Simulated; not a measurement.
# A two-dimensional sheet of Nb₂CCl₂ of the M2XT2-fcc type: a line through an energy map

Program: an electronic-structure code. Level of theory: DFT PBE+D3(BJ), scalar-relativistic, plane waves, PAW. These are calculated values, not measurements.

## (1) The system as given

It takes space group P-3m1 (No. 164, trigonal). The conventional cell has a = 3.095 Å, b = 3.095 Å, c = 35.889 Å, α = 90.00°, β = 90.00°, γ = 120.00°. Nb (site symmetry 3m) is surrounded by 3 C at 2.12 Å and 3 Cl at 2.60 Å. Around C (site symmetry -3m) lie 6 Nb at 2.12 Å. Cl (site symmetry 3m) has 3 Nb at 2.60 Å as nearest neighbours.

As a file:

```
Nb C Cl
1.0
     3.09500    0.00000    0.00000
    -1.54750    2.68035    0.00000
     0.00000    0.00000   35.88908
Nb C Cl
2 1 2
Cartesian
  0.0000 1.7869 18.1389
  1.5475 0.8934 15.8611
  0.0000 0.0000 17.0000
  1.5475 0.8934 20.0305
  0.0000 1.7869 13.9695
```


## (2) The scan

Atoms count from 1 in the order of the input.

The lattice constant and the thickness of a sheet are varied, nothing relaxed.

The axes are (1) lattice constant a of the sheet (both vectors scaled alike): 7 values from 3.095 to 3.490 Å; (2) thickness: height of Cl4 above Cl5, all heights scaled alike: 7 values from 5.312 to 6.211 Å.

Nothing else is relaxed. Points are written as (first, second).

## (3) The run at (3.095 Å, 6.061 Å)

The sheet is isolated along c: the input cuts the Coulomb interaction between periodic copies.

Contents of input.yaml:

```yaml
crystal:
  lattice:
    - [3.095, 0.0, 0.0]
    - [-1.5475, 2.6803486247, 0.0]
    - [0.0, 0.0, 35.8890763664]
  atoms:
    - { symbol: Nb, position: [0.3333333333, 0.6666666667, 0.5054144955] }
    - { symbol: Nb, position: [0.6666666667, 0.3333333333, 0.4419489767] }
    - { symbol: C, position: [0.0, 0.0, 0.4736817361] }
    - { symbol: Cl, position: [0.6666666667, 0.3333333333, 0.5581224715] }
    - { symbol: Cl, position: [0.3333333333, 0.6666666667, 0.3892410007] }
  periodic: [true, true, false]
basis:
  ecutwfc: 420
kpoints:
  mp_grid: { grid: [12, 12, 1] }
hamiltonian:
  xc: pbe
  dispersion: d3bj
scf:
  occupations: { method: gaussian, width: 0.1 }
output:
  forces: true
  stress: true
  eigenvalues: true
```

The run is started by

```bash
dft run input.yaml --threads 1 --pin off --max-ram 3072MiB --backend cpu --events-out ev --progress --plain --runs-dir out
```

Q: Estimate wall time and peak memory on 1 thread of Arm Neoverse V1, shared host.

About 13 s, with a peak of 0.53 GiB.
